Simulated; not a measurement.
# As started on an O site in beta-gallia Ga2O3, 120 atoms, charge −1

Wanted: geometry, formation energy and gap levels of the defect, compared across PBEsol and HSE06.

Method: density functional theory, PAW datasets, plane waves.

## (1) The starting cell

120 atoms (48 Ga, 71 O, 1 As); a = 12.277 Å, b = 9.142 Å, c = 11.621 Å, α = 90.00°, β = 103.72°, γ = 90.00°. All atoms were shaken off their sites by about 0.02 Å along each axis; atoms next to an added one may be pushed further to make room. Defect site 1: (0.496, 0.333, 0.628).

Plan of the steps: (2) PBEsol relaxation at the single k point (¼, ¼, ¼), on 1 × NVIDIA GB300 Max-Q with 8 threads of Arm Neoverse-V2; (3) HSE06 single point at the single k point (¼, ¼, ¼), on 1 × NVIDIA GB300 Max-Q with 8 threads of Arm Neoverse-V2.

## (2) Relaxing the atoms with PBEsol

Contents of in.yaml:

```yaml
crystal:
  lattice:
    - [12.277475, 0.000000, 0.000875]
    - [0.000000, 9.141769, 0.000000]
    - [-2.757181, 0.000000, 11.289146]
  atoms:
    - { symbol: Ga, position: [0.408525, 0.167628, 0.103588] }
    - { symbol: Ga, position: [0.412130, 0.166063, 0.603182] }
    - { symbol: Ga, position: [0.408808, 0.500251, 0.103597] }
    - { symbol: Ga, position: [0.412173, 0.501759, 0.601534] }
    - { symbol: Ga, position: [0.407935, 0.831842, 0.098494] }
    - { symbol: Ga, position: [0.409327, 0.830599, 0.601761] }
    - { symbol: Ga, position: [0.158596, 0.166756, 0.156203] }
    - { symbol: Ga, position: [0.157027, 0.167497, 0.652715] }
    - { symbol: Ga, position: [0.158014, 0.498917, 0.156188] }
    - { symbol: Ga, position: [0.158207, 0.497154, 0.657346] }
    - { symbol: Ga, position: [0.159622, 0.837311, 0.156467] }
    - { symbol: Ga, position: [0.161726, 0.832025, 0.656178] }
    - { symbol: Ga, position: [0.092016, 0.999867, 0.399588] }
    - { symbol: Ga, position: [0.090454, 0.999427, 0.899344] }
    - { symbol: Ga, position: [0.087993, 0.335995, 0.395655] }
    - { symbol: Ga, position: [0.089150, 0.329957, 0.897690] }
    - { symbol: Ga, position: [0.092535, 0.667483, 0.398333] }
    - { symbol: Ga, position: [0.086660, 0.671119, 0.895193] }
    - { symbol: Ga, position: [0.910869, 0.001252, 0.103442] }
    - { symbol: Ga, position: [0.906774, 0.998205, 0.604207] }
    - { symbol: Ga, position: [0.909913, 0.333772, 0.103178] }
    - { symbol: Ga, position: [0.911953, 0.336258, 0.604617] }
    - { symbol: Ga, position: [0.908568, 0.665826, 0.104378] }
    - { symbol: Ga, position: [0.909870, 0.669122, 0.603931] }
    - { symbol: Ga, position: [0.656674, 0.998200, 0.158868] }
    - { symbol: Ga, position: [0.661120, 0.001403, 0.657081] }
    - { symbol: Ga, position: [0.658292, 0.333863, 0.156514] }
    - { symbol: Ga, position: [0.658425, 0.331257, 0.656487] }
    - { symbol: Ga, position: [0.659762, 0.665477, 0.155985] }
    - { symbol: Ga, position: [0.660389, 0.667996, 0.655500] }
    - { symbol: Ga, position: [0.342743, 0.002976, 0.344466] }
    - { symbol: Ga, position: [0.342013, 0.997470, 0.840488] }
    - { symbol: Ga, position: [0.343701, 0.334681, 0.343965] }
    - { symbol: Ga, position: [0.341283, 0.331716, 0.843682] }
    - { symbol: Ga, position: [0.340662, 0.667629, 0.342388] }
    - { symbol: Ga, position: [0.341030, 0.667222, 0.840437] }
    - { symbol: Ga, position: [0.587542, 0.165815, 0.397128] }
    - { symbol: Ga, position: [0.589968, 0.166843, 0.901325] }
    - { symbol: Ga, position: [0.592226, 0.498555, 0.396729] }
    - { symbol: Ga, position: [0.591064, 0.499629, 0.896345] }
    - { symbol: Ga, position: [0.591035, 0.833441, 0.396321] }
    - { symbol: Ga, position: [0.590498, 0.832117, 0.899793] }
    - { symbol: Ga, position: [0.840307, 0.167437, 0.342529] }
    - { symbol: Ga, position: [0.839630, 0.167381, 0.842848] }
    - { symbol: Ga, position: [0.840140, 0.498006, 0.342628] }
    - { symbol: Ga, position: [0.841524, 0.501988, 0.845261] }
    - { symbol: Ga, position: [0.842474, 0.832810, 0.342199] }
    - { symbol: Ga, position: [0.840381, 0.831933, 0.845158] }
    - { symbol: O, position: [0.334363, 0.166200, 0.444784] }
    - { symbol: O, position: [0.332908, 0.167079, 0.943600] }
    - { symbol: O, position: [0.333542, 0.495037, 0.448087] }
    - { symbol: O, position: [0.335583, 0.500266, 0.946851] }
    - { symbol: O, position: [0.336542, 0.831416, 0.444456] }
    - { symbol: O, position: [0.334382, 0.834358, 0.944928] }
    - { symbol: O, position: [0.329708, 0.164817, 0.220595] }
    - { symbol: O, position: [0.328949, 0.167931, 0.721583] }
    - { symbol: O, position: [0.325796, 0.501427, 0.217538] }
    - { symbol: O, position: [0.324967, 0.499920, 0.717253] }
    - { symbol: O, position: [0.327891, 0.836807, 0.218640] }
    - { symbol: O, position: [0.328175, 0.831266, 0.721782] }
    - { symbol: O, position: [0.002752, 0.170822, 0.370626] }
    - { symbol: O, position: [0.002570, 0.166904, 0.871164] }
    - { symbol: O, position: [0.003304, 0.498531, 0.371586] }
    - { symbol: O, position: [0.002467, 0.498240, 0.870490] }
    - { symbol: O, position: [0.001820, 0.837292, 0.372958] }
    - { symbol: O, position: [0.002911, 0.833080, 0.868949] }
    - { symbol: O, position: [0.165227, 0.994930, 0.057862] }
    - { symbol: O, position: [0.166214, 0.999880, 0.554724] }
    - { symbol: O, position: [0.166283, 0.329260, 0.056448] }
    - { symbol: O, position: [0.165635, 0.332948, 0.555350] }
    - { symbol: O, position: [0.164222, 0.663122, 0.056807] }
    - { symbol: O, position: [0.163902, 0.662094, 0.553455] }
    - { symbol: O, position: [0.834806, 0.000342, 0.445046] }
    - { symbol: O, position: [0.832961, 0.004092, 0.945192] }
    - { symbol: O, position: [0.836356, 0.329918, 0.444900] }
    - { symbol: O, position: [0.834041, 0.334491, 0.948479] }
    - { symbol: O, position: [0.833955, 0.666884, 0.445044] }
    - { symbol: O, position: [0.834323, 0.665158, 0.944032] }
    - { symbol: O, position: [0.172977, 0.001078, 0.283331] }
    - { symbol: O, position: [0.170293, 0.997773, 0.777981] }
    - { symbol: O, position: [0.174897, 0.332050, 0.279527] }
    - { symbol: O, position: [0.169923, 0.330293, 0.781229] }
    - { symbol: O, position: [0.174355, 0.666884, 0.279372] }
    - { symbol: O, position: [0.173753, 0.663350, 0.783246] }
    - { symbol: O, position: [0.827546, 0.996894, 0.218117] }
    - { symbol: O, position: [0.827314, 0.999652, 0.719334] }
    - { symbol: O, position: [0.829053, 0.334752, 0.221730] }
    - { symbol: O, position: [0.826604, 0.332398, 0.719695] }
    - { symbol: O, position: [0.828254, 0.666203, 0.219433] }
    - { symbol: O, position: [0.825451, 0.667644, 0.718649] }
    - { symbol: O, position: [0.494795, 0.001436, 0.128177] }
    - { symbol: O, position: [0.495359, 0.002534, 0.628261] }
    - { symbol: O, position: [0.497420, 0.330883, 0.125324] }
    - { symbol: O, position: [0.496232, 0.668118, 0.127784] }
    - { symbol: O, position: [0.495316, 0.665823, 0.626619] }
    - { symbol: O, position: [0.502152, 0.001056, 0.372166] }
    - { symbol: O, position: [0.503282, 0.997945, 0.871272] }
    - { symbol: O, position: [0.506998, 0.329842, 0.371598] }
    - { symbol: O, position: [0.503583, 0.332282, 0.872696] }
    - { symbol: O, position: [0.504582, 0.666665, 0.373226] }
    - { symbol: O, position: [0.501826, 0.670894, 0.873150] }
    - { symbol: O, position: [0.665540, 0.165456, 0.058056] }
    - { symbol: O, position: [0.665476, 0.167056, 0.554659] }
    - { symbol: O, position: [0.665921, 0.504810, 0.056325] }
    - { symbol: O, position: [0.667009, 0.502939, 0.553122] }
    - { symbol: O, position: [0.667390, 0.830138, 0.057592] }
    - { symbol: O, position: [0.670218, 0.829898, 0.556703] }
    - { symbol: O, position: [0.674859, 0.164581, 0.281876] }
    - { symbol: O, position: [0.675508, 0.166721, 0.780626] }
    - { symbol: O, position: [0.674542, 0.501170, 0.279865] }
    - { symbol: O, position: [0.675254, 0.501927, 0.780561] }
    - { symbol: O, position: [0.672349, 0.832117, 0.280516] }
    - { symbol: O, position: [0.673781, 0.833213, 0.781648] }
    - { symbol: O, position: [0.998311, 0.166604, 0.127500] }
    - { symbol: O, position: [0.994622, 0.168886, 0.627643] }
    - { symbol: O, position: [0.996652, 0.502478, 0.127645] }
    - { symbol: O, position: [0.995438, 0.499272, 0.626354] }
    - { symbol: O, position: [0.999120, 0.834022, 0.129493] }
    - { symbol: O, position: [0.997523, 0.836012, 0.630268] }
    - { symbol: As, position: [0.495008, 0.332911, 0.625766] }
  symmetry: { detect: false }
kpoints:
  mp_grid: { grid: [1, 1, 1], shift: [0.25, 0.25, 0.25] }
hamiltonian:
  xc: pbesol
total_charge: -1
scf:
  occupations: { method: fermi_dirac, width: 0.01 }
relax:
  f_tol: 0.03
  max_steps: 80
  escape_saddle: false
  adjacent_minimum: "off"
output:
  forces: true
  eigenvalues: true
  populations: true
  charged_corrections: { epsilon: 10.2 }
```

Launch:

```
dft run in.yaml --threads 8 --pin off --max-ram 118750MiB --runs-dir r --events-out ev --progress --plain --backend cuda --devices 0,
```

After this run come: HSE06 single point.

Q: Predict the outcome of this session. Wanted: for each run, formation energy; host gap; top filled to lowest empty.

The runs gave:

```
             level        time  formation energy (eV)  host gap (eV)  top filled to lowest empty (eV)
PBEsol, relaxation  25 s (GPU)                   9.43           2.22                             1.47
             HSE06  85 s (GPU)                  11.03           4.15                             2.73
```

```
     quantity                              value
   relaxation  11 recorded steps, 7.52 eV gained
largest shift                     0.71 Å (As120)
```

Relaxation gains 7.52 eV, with shifts up to 0.71 Å (As120). The formation energy at E_F = VBM goes from 9.43 eV (PBEsol) to 11.03 eV (HSE06), as the host gap goes from 2.22 to 4.15 eV. The reservoirs are the elements' reference phases; where the defect changes the composition, the value depends on that choice. HSE06 puts 3 localised levels over 0.1 eV inside the gap, at 1.30 (filled), 1.57 (filled), 2.36 (filled) eV, the tightest of them shared by about 5 atoms. Spin–orbit coupling is left out, which matters for the band edges of the heavier elements here. The host's edges were read at Γ, so band-like levels at this k point need not coincide with them. Finite-cell errors of some tenths of an eV remain in such numbers. The dielectric constant of 10.2 in the correction is an assumed value.
